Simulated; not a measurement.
# Two structures of Li: comparison of enthalpies under pressure

All numbers are computed with the Python package of the program. Level of theory: DFT PBEsol, plane waves, PAW.

### 1 The structure

Li P6_3/mmc: Symmetry: P6_3/mmc, No. 194, hexagonal system. Conventional cell: a = 3.111 Å, b = 3.111 Å, c = 5.093 Å, α = 90.00°, β = 90.00°, γ = 120.00°. Li (site symmetry -6m2) has 12 Li at 3.11 to 3.12 Å as nearest neighbours.

Li P6_3/mmc: The structure is hexagonal, space group P6_3/mmc (No. 194). The conventional cell has a = 3.034 Å, b = 3.034 Å, c = 10.216 Å, α = 90.00°, β = 90.00°, γ = 120.00°. Around Li (site symmetry -3m) lie 12 Li at 3.03 to 3.10 Å. Around Li (site symmetry -6m2) lie 12 Li at 3.03 to 3.10 Å.

No structure file is read: the coordinates are typed or built in the script.

### 2 The script

Contents of li_transition.py:

```python
# -*- coding: utf-8 -*-
'''Pressure at which two phases of Li cross.'''

import warnings

import dft as az
import numpy as np

PHASES = {
    'P6_3/mmc': (
        [(3.111, 0.0, 0.0), (-1.5555, 2.69421, 0.0), (0.0, 0.0, 5.093)],
        [
            ('Li', (1 / 3, 2 / 3, 0.25)),
            ('Li', (2 / 3, 1 / 3, 0.75)),
        ],
    ),
    'P6_3/mmcb': (
        [(3.03439, 0.0, 0.0), (-1.51719, 2.62786, 0.0), (0.0, 0.0, 10.21621)],
        [
            ('Li', (0.0, 0.0, 0.0)),
            ('Li', (1 / 3, 2 / 3, 0.25)),
            ('Li', (0.0, 0.0, 0.5)),
            ('Li', (2 / 3, 1 / 3, 0.75)),
        ],
    ),
}


def build(vectors, sites):
    crystal = az.Crystal(lattice=az.Lattice.of(vectors))
    for symbol, position in sites:
        crystal = crystal.atom(symbol, position)
    return crystal


def solve(name, crystal, pressure=0.0):
    calc = (
        crystal.calculation()
        .functional('PBEsol')
        .basis(550)
        .kpoints(spacing=0.3)
        .occupations('fermi_dirac', width=0.1)
    )
    calc = calc.relax(force_tolerance=0.02, cell=True, pressure=pressure)
    return calc.run()


def volume_per_atom(outcome):
    return abs(np.linalg.det(outcome.lattice.cell_ang)) / len(outcome.lattice.sites)

warnings.simplefilter('ignore', az.DeckWarning)

phases = {name: build(*cell) for name, cell in PHASES.items()}

# H = E + PV, with 1 eV per cubic angstrom equal to 160.2 GPa
pressures = [0, 5, 10, 20]
enthalpy, volume = {name: [] for name in phases}, {name: [] for name in phases}
for p in pressures:
    for name, crystal in phases.items():
        o = solve(name, crystal, pressure=p)
        volume[name].append(volume_per_atom(o))
        enthalpy[name].append(o.report['energy_sigma0_ev'] / len(o.lattice.sites) + p * volume[name][-1] / 160.21766)
gap = np.array(enthalpy['P6_3/mmcb']) - np.array(enthalpy['P6_3/mmc'])
rows = [(p, va, vb, 1000 * d) for p, va, vb, d in zip(pressures, volume['P6_3/mmc'], volume['P6_3/mmcb'], gap)]
print('   P (GPa)  V P6_3/mmc (A^3/atom)  V P6_3/mmcb (A^3/atom)  H(P6_3/mmcb) - H(P6_3/mmc) (meV/atom)')
for row in rows:
    print(f'{row[0]:10d}  {row[1]:21.3f}  {row[2]:22.3f}  {row[3]:+37.1f}')
crossings = [p0 - g0 * (p1 - p0) / (g1 - g0) for p0, p1, g0, g1 in zip(pressures, pressures[1:], gap, gap[1:]) if g0 * g1 < 0]
print('crossing near', [round(float(p), 1) for p in crossings], 'GPa') if crossings else print('no crossing in this range')
```

### 3 The input behind the calls

The package turns the script's settings into the engine's input (first run):

```yaml
crystal:
  lattice:
    - [3.111, 0.0, 0.0]
    - [-1.5555, 2.69421, 0.0]
    - [0.0, 0.0, 5.093]
  atoms:
    - { symbol: Li, position: [0.3333333333333333, 0.6666666666666666, 0.25] }
    - { symbol: Li, position: [0.6666666666666666, 0.3333333333333333, 0.75] }
basis:
  ecutwfc: 550.0
kpoints:
  mp_grid:
    kspacing: 0.3
hamiltonian:
  xc: pbesol
scf:
  occupations:
    method: fermi_dirac
    width: 0.1
relax:
  f_tol: 0.02
  cell:
    p_target: 0.0
```

### 4 The run

Launch:

```
python li_transition.py
```

**Question.** How long does this script take on 1 thread of Arm Neoverse V1, shared host, and how much memory does it need?

About 46 s, with a peak of 0.41 GiB.
